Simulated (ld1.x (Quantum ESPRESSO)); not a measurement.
# Pseudopotential generation for Er: PAW, LDA (PW92), part 2 of 2

Task: generate the file, and judge it by its errors in other configurations, its logarithmic derivatives, its ghosts and its cutoff.

ld1.x (Quantum ESPRESSO) 7.5; LDA (PW92), scalar-relativistic. Step numbers count through all parts.

**3. Testing the new file in other configurations**

Er.test.in

```
 &input
   title='Er', zed=68., rel=1, dft='PW', iswitch=2,
   config='[Xe] 4f12 5d0 6s2 6p0'
 /
 &test
   file_pseudo='Er.UPF', nconf=10,
   configts(1)='4f12 5s2 5p6 5d0 6s2 6p0',
   configts(2)='4f12 5s2 5p6 5d0 6s1 6p0',
   configts(3)='4f12 5s2 5p6 5d0 6s0 6p0',
   configts(4)='4f11 5s2 5p6 5d0 6s0 6p0',
   configts(5)='4f12 5s1 5p6 5d0 6s2 6p0',
   configts(6)='4f13 5s2 5p6 5d0 6s0 6p0',
   configts(7)='4f10 5s2 5p6 5d0 6s0 6p0',
   configts(8)='4f12 5s2 5p6 5d0 6s0 6p2',
   configts(9)='4f12 5s2 5p6 5d0 6s2 6p0', lsdts(9)=1,
   configts(10)='4f12 5s2 5p6 5d0 6s1 6p0', lsdts(10)=1
 /
```

On the command line:

```sh
$ ld1.x < Er.test.in > Er.test.out
```

Er.test.out, the pseudopotential blocks, each with the warnings that came before it:

```text
     ---------------------- Testing the pseudopotential ----------------------

     Er
     scalar relativistic calculation

     atomic number is 68.00   valence charge is 22.00
     dft =SLA  PW   NOGX NOGC   lsd =0 sic =0 latt =0  beta=0.20 tr2=1.0E-14
     mesh =1267 r(mesh) = 100.03222 xmin = -7.00 dx = 0.01250

     n l     nl             e AE (Ry)        e PS (Ry)    De AE-PS (Ry)
     4 3     4F   1(12.00)       -0.24675       -0.24692        0.00017
     1 0     5S   1( 2.00)       -3.82367       -3.82375        0.00008
     2 1     5P   1( 6.00)       -1.94984       -1.94997        0.00013
     3 2     5D   1( 0.00)       -0.07925       -0.07933        0.00007
     2 0     6S   1( 2.00)       -0.29294       -0.29299        0.00004
     3 1     6P   1( 0.00)       -0.08688       -0.08691        0.00004

     eps = 3.8E-15  iter = 20

     Etot =  -26156.218164 Ry,  -13078.109082 Ha, -355873.477593 eV
     Etotps =  -869.618857 Ry,    -434.809428 Ha,  -11831.767296 eV

     Ekin =     718.357728 Ry,     359.178864 Ha,    9773.754794 eV
     Encl =   -1422.871705 Ry,    -711.435852 Ha,  -19359.155769 eV
     Ehrt =     373.619151 Ry,     186.809576 Ha,    5083.347518 eV
     Ecxc =    -538.724031 Ry,    -269.362015 Ha,   -7329.713839 eV
     (Ecc =     -85.039985 Ry,     -42.519993 Ha,   -1157.027940 eV)

     ---------------------- End of pseudopotential test ----------------------

     ---------------------- Testing the pseudopotential ----------------------

     Er
     scalar relativistic calculation

     atomic number is 68.00   valence charge is 22.00
     dft =SLA  PW   NOGX NOGC   lsd =0 sic =0 latt =0  beta=0.20 tr2=1.0E-14
     mesh =1267 r(mesh) = 100.03222 xmin = -7.00 dx = 0.01250

     n l     nl             e AE (Ry)        e PS (Ry)    De AE-PS (Ry)
     4 3     4F   1(12.00)       -0.73681       -0.73762        0.00081
     1 0     5S   1( 2.00)       -4.31912       -4.31925        0.00013
     2 1     5P   1( 6.00)       -2.44368       -2.44369        0.00001
     3 2     5D   1( 0.00)       -0.51023       -0.51037        0.00015
     2 0     6S   1( 1.00)       -0.68584       -0.68580       -0.00004
     3 1     6P   1( 0.00)       -0.41302       -0.41636        0.00334

     eps = 3.1E-15  iter = 22

     Etot =  -26155.733148 Ry,  -13077.866574 Ha, -355866.878623 eV
     Etotps =  -869.133633 Ry,    -434.566817 Ha,  -11825.165500 eV
     dEtot_ae =       0.485015 Ry
     dEtot_ps =       0.485223 Ry,   Delta E=      -0.000208 Ry

     Ekin =     717.900660 Ry,     358.950330 Ha,    9767.536078 eV
     Encl =   -1411.714102 Ry,    -705.857051 Ha,  -19207.348849 eV
     Ehrt =     363.095108 Ry,     181.547554 Ha,    4940.160614 eV
     Ecxc =    -538.415300 Ry,    -269.207650 Ha,   -7325.513342 eV
     (Ecc =     -85.039985 Ry,     -42.519993 Ha,   -1157.027940 eV)

     ---------------------- End of pseudopotential test ----------------------

     Warning: n=3, l=1 expected 1 nodes, found 2
     ---------------------- Testing the pseudopotential ----------------------

     Er
     scalar relativistic calculation

     atomic number is 68.00   valence charge is 22.00
     dft =SLA  PW   NOGX NOGC   lsd =0 sic =0 latt =0  beta=0.20 tr2=1.0E-14
     mesh =1267 r(mesh) = 100.03222 xmin = -7.00 dx = 0.01250

     n l     nl             e AE (Ry)        e PS (Ry)    De AE-PS (Ry)
     4 3     4F   1(12.00)       -1.30493       -1.30886        0.00393
     1 0     5S   1( 2.00)       -4.89487       -4.89584        0.00097
     2 1     5P   1( 6.00)       -3.01511       -3.01652        0.00141
     3 2     5D   1( 0.00)       -1.00410       -1.00526        0.00116
     2 0     6S   1( 0.00)       -1.09403       -1.09374       -0.00029
     3 1     6P   1( 0.00)       -0.74535       -0.78958        0.04423  !

     eps = 1.2E-15  iter = 22

     Etot =  -26154.839323 Ry,  -13077.419661 Ha, -355854.717507 eV
     Etotps =  -868.239521 Ry,    -434.119761 Ha,  -11813.000482 eV
     dEtot_ae =       1.378841 Ry
     dEtot_ps =       1.379335 Ry,   Delta E=      -0.000494 Ry

     Ekin =     716.837123 Ry,     358.418562 Ha,    9753.065916 eV
     Encl =   -1398.322657 Ry,    -699.161328 Ha,  -19025.148954 eV
     Ehrt =     351.339520 Ry,     175.669760 Ha,    4780.217693 eV
     Ecxc =    -538.093508 Ry,    -269.046754 Ha,   -7321.135137 eV
     (Ecc =     -85.039985 Ry,     -42.519993 Ha,   -1157.027940 eV)

     ---------------------- End of pseudopotential test ----------------------

     BEWARE! Errors in PS-KS equations
     Warning: n=1, l=0 expected 0 nodes, found 1
     Warning: n=2, l=0 expected 1 nodes, found 3
     Warning: n=2, l=1 expected 0 nodes, found 2
     ---------------------- Testing the pseudopotential ----------------------

     Er
     scalar relativistic calculation

     atomic number is 68.00   valence charge is 22.00
     dft =SLA  PW   NOGX NOGC   lsd =0 sic =0 latt =0  beta=0.20 tr2=1.0E-14
     mesh =1267 r(mesh) = 100.03222 xmin = -7.00 dx = 0.01250

     n l     nl             e AE (Ry)        e PS (Ry)    De AE-PS (Ry)
     4 3     4F   1(11.00)       -2.63071       -4.77505        2.14434  !
     1 0     5S   1( 2.00)       -6.04778       -9.28038        3.23261  !
     2 1     5P   1( 6.00)       -4.08984       -4.08984        0.00000
     3 2     5D   1( 0.00)       -1.85230       -1.85230        0.00000
     2 0     6S   1( 0.00)       -1.73864       -1.73864        0.00000
     3 1     6P   1( 0.00)       -1.29035       -1.29035        0.00000

     eps = 6.4E-16  iter = 12

     Etot =  -26152.887813 Ry,  -13076.443907 Ha, -355828.165868 eV
     Etotps =  -574.607715 Ry,    -287.303857 Ha,   -7817.936235 eV
     dEtot_ae =       3.330350 Ry
     dEtot_ps =     295.011142 Ry,   Delta E=    -291.680791 Ry

     Ekin =     -95.625380 Ry,     -47.812690 Ha,   -1301.049571 eV
     Encl =       0.000000 Ry,       0.000000 Ha,       0.000000 eV
     Ehrt =       0.000000 Ry,       0.000000 Ha,       0.000000 eV
     Ecxc =    -478.982335 Ry,    -239.491168 Ha,   -6516.886664 eV
     (Ecc =     -85.039985 Ry,     -42.519993 Ha,   -1157.027940 eV)

     ---------------------- End of pseudopotential test ----------------------

     ---------------------- Testing the pseudopotential ----------------------

     Er
     scalar relativistic calculation

     atomic number is 68.00   valence charge is 22.00
     dft =SLA  PW   NOGX NOGC   lsd =0 sic =0 latt =0  beta=0.20 tr2=1.0E-14
     mesh =1267 r(mesh) = 100.03222 xmin = -7.00 dx = 0.01250

     n l     nl             e AE (Ry)        e PS (Ry)    De AE-PS (Ry)
     4 3     4F   1(12.00)       -1.18540       -1.23211        0.04671  !
     1 0     5S   1( 1.00)       -4.74591       -4.77516        0.02925  !
     2 1     5P   1( 6.00)       -2.82246       -2.86318        0.04072  !
     3 2     5D   1( 0.00)       -0.72299       -0.73669        0.01369  !
     2 0     6S   1( 2.00)       -0.80275       -0.80456        0.00182
     3 1     6P   1( 0.00)       -0.48519       -0.48519        0.00000

     eps = 4.2E-16  iter = 30

     Etot =  -26151.949117 Ry,  -13075.974558 Ha, -355815.394249 eV
     Etotps =  -865.334278 Ry,    -432.667139 Ha,  -11773.472642 eV
     dEtot_ae =       4.269047 Ry
     dEtot_ps =       4.284578 Ry,   Delta E=      -0.015531 Ry

     Ekin =     711.271913 Ry,     355.635956 Ha,    9677.347369 eV
     Encl =   -1392.447720 Ry,    -696.223860 Ha,  -18945.216374 eV
     Ehrt =     353.562449 Ry,     176.781224 Ha,    4810.462179 eV
     Ecxc =    -537.720919 Ry,    -268.860460 Ha,   -7316.065816 eV
     (Ecc =     -85.039985 Ry,     -42.519993 Ha,   -1157.027940 eV)

     ---------------------- End of pseudopotential test ----------------------

     ---------------------- Testing the pseudopotential ----------------------

     Er
     scalar relativistic calculation

     atomic number is 68.00   valence charge is 22.00
     dft =SLA  PW   NOGX NOGC   lsd =0 sic =0 latt =0  beta=0.20 tr2=1.0E-14
     mesh =1267 r(mesh) = 100.03222 xmin = -7.00 dx = 0.01250

     n l     nl             e AE (Ry)        e PS (Ry)    De AE-PS (Ry)
     4 3     4F   1(13.00)       -0.28504       -0.27065       -0.01439  !
     1 0     5S   1( 2.00)       -3.95445       -3.95064       -0.00381
     2 1     5P   1( 6.00)       -2.12747       -2.09660       -0.03087  !
     3 2     5D   1( 0.00)       -0.34702       -0.34904        0.00202
     2 0     6S   1( 0.00)       -0.56974       -0.57693        0.00719  !
     3 1     6P   1( 0.00)       -0.32993       -0.35230        0.02237  !

     eps = 1.0E-14  iter = 46

     Etot =  -26155.600637 Ry,  -13077.800318 Ha, -355865.075710 eV
     Etotps =  -868.981462 Ry,    -434.490731 Ha,  -11823.095096 eV
     dEtot_ae =       0.617527 Ry
     dEtot_ps =       0.637395 Ry,   Delta E=      -0.019868 Ry

     Ekin =     722.134953 Ry,     361.067477 Ha,    9825.146567 eV
     Encl =   -1423.857329 Ry,    -711.928665 Ha,  -19372.565873 eV
     Ehrt =     371.934186 Ry,     185.967093 Ha,    5060.422393 eV
     Ecxc =    -539.193271 Ry,    -269.596636 Ha,   -7336.098184 eV
     (Ecc =     -85.039985 Ry,     -42.519993 Ha,   -1157.027940 eV)

     ---------------------- End of pseudopotential test ----------------------
```

5 tests gave no usable energy difference (4f11 5s2 5p6 5d0 6s0 6p0; 4f10 5s2 5p6 5d0 6s0 6p0; 4f12 5s2 5p6 5d0 6s0 6p2); the test run stopped with "negative rho".

Excitation and ionisation energies from 4f12 5s2 5p6 5d0 6s2 6p0, with the error of the potential. A star marks tests that logged a warning.

| valence configuration | charge | ΔE all-electron (eV) | error AE − PS (meV) |
| --- | --- | --- | --- |
| 4f12 5s2 5p6 5d0 6s1 6p0 | +1 | 6.599 | -2.8 |
| 4f12 5s2 5p6 5d0 6s0 6p0 * | +2 | 18.760 | -6.7 |
| 4f12 5s1 5p6 5d0 6s2 6p0 | +1 | 58.083 | -211 |
| 4f13 5s2 5p6 5d0 6s0 6p0 | +1 | 8.402 | -270 |

**4. Does it scatter like the atom?**

Taken from the files of the generation run. The phase is arctan(r·u′/u) with u = r·R, unwrapped, with energies in Ry. A pole is an energy at which the radial function vanishes at the test radius. The pseudo phase is shifted by a multiple of π to meet the all-electron one at the reference energy. Levels narrower than the energy grid can be missing from the poles. Left out: s, p, d, where the overlap operator is not positive , so their phases aren't trusted. The last column is the largest difference on the grid between −1 and +1 Ry.

| channel | radius (bohr) | reference (Ry) | poles AE | poles PS | window around the reference with phases within 0.05 rad (Ry) | largest difference near zero (rad) |
| --- | --- | --- | --- | --- | --- | --- |
| f | 2.89 | -0.25 | -0.22, 3.67 | -0.22, 3.67 | the whole range | 0.005 |

Phases (rad) along the scan:

```tsv
E (Ry)	f AE	f PS
-6.00	1.438	1.438
-5.48	1.432	1.432
-4.96	1.426	1.426
-4.44	1.419	1.419
-3.92	1.411	1.411
-3.40	1.401	1.401
-2.88	1.389	1.389
-2.36	1.375	1.375
-1.84	1.356	1.356
-1.32	1.331	1.331
-0.80	1.290	1.290
-0.28	0.647	0.642
0.24	-1.916	-1.916
0.76	-2.069	-2.069
1.28	-2.457	-2.457
1.80	-3.622	-3.622
2.32	-4.339	-4.339
2.84	-4.561	-4.561
3.36	-4.668	-4.668
3.88	-4.739	-4.739
4.40	-4.803	-4.803
4.92	-4.879	-4.879
```

**5. Plane-wave convergence, by spherical Bessel functions**

A separate test, outside the generator: the pseudo-atom's Hamiltonian at the reference potential is diagonalised in spherical Bessel functions j_l(qr) that vanish at 20 bohr, with q² up to the cutoff.

No cutoffs are read. The overlap operator is not positive in s, p, d (lowest eigenvalue -0.844), so the test is not defined there. The ghost test is not conclusive.

**6. Summary of results**

What follows sums up all 2 parts.

```
                                                quantity                                                      value
                                                 cutoffs                                             not determined
                                            bound ghosts                                             not determined
                            largest test error (AE − PS)  -270 meV, for 4f13 5s2 5p6 5d0 6s0 6p0 (5 tests unsolved)
largest phase difference near zero energy, channels read                                                  0.005 rad
         lowest eigenvalue of the overlap (Bessel basis)                                                 -0.844 (p)
```

What this shows: The overlap operator is not positive definite in s, p, d, so a plane-wave run would break down once the basis is large enough. By total energies transferability is poor: the largest error is 270 meV on 8.4 eV, for 4f13 5s2 5p6 5d0 6s0 6p0. The test run broke off, so later configurations gave nothing; the verdict rests on few tests. No cutoffs are read. Ghosts could not be judged. Near zero energy the phases of the channels with partial waves that could be evaluated agree within 0.005 rad. These are tests on the free atom; a crystal test is still owed.

Time and hardware: the calculation behind this took 3.9 s of wall time on one thread of Intel Xeon Platinum 8488C. The machine was shared with other jobs.
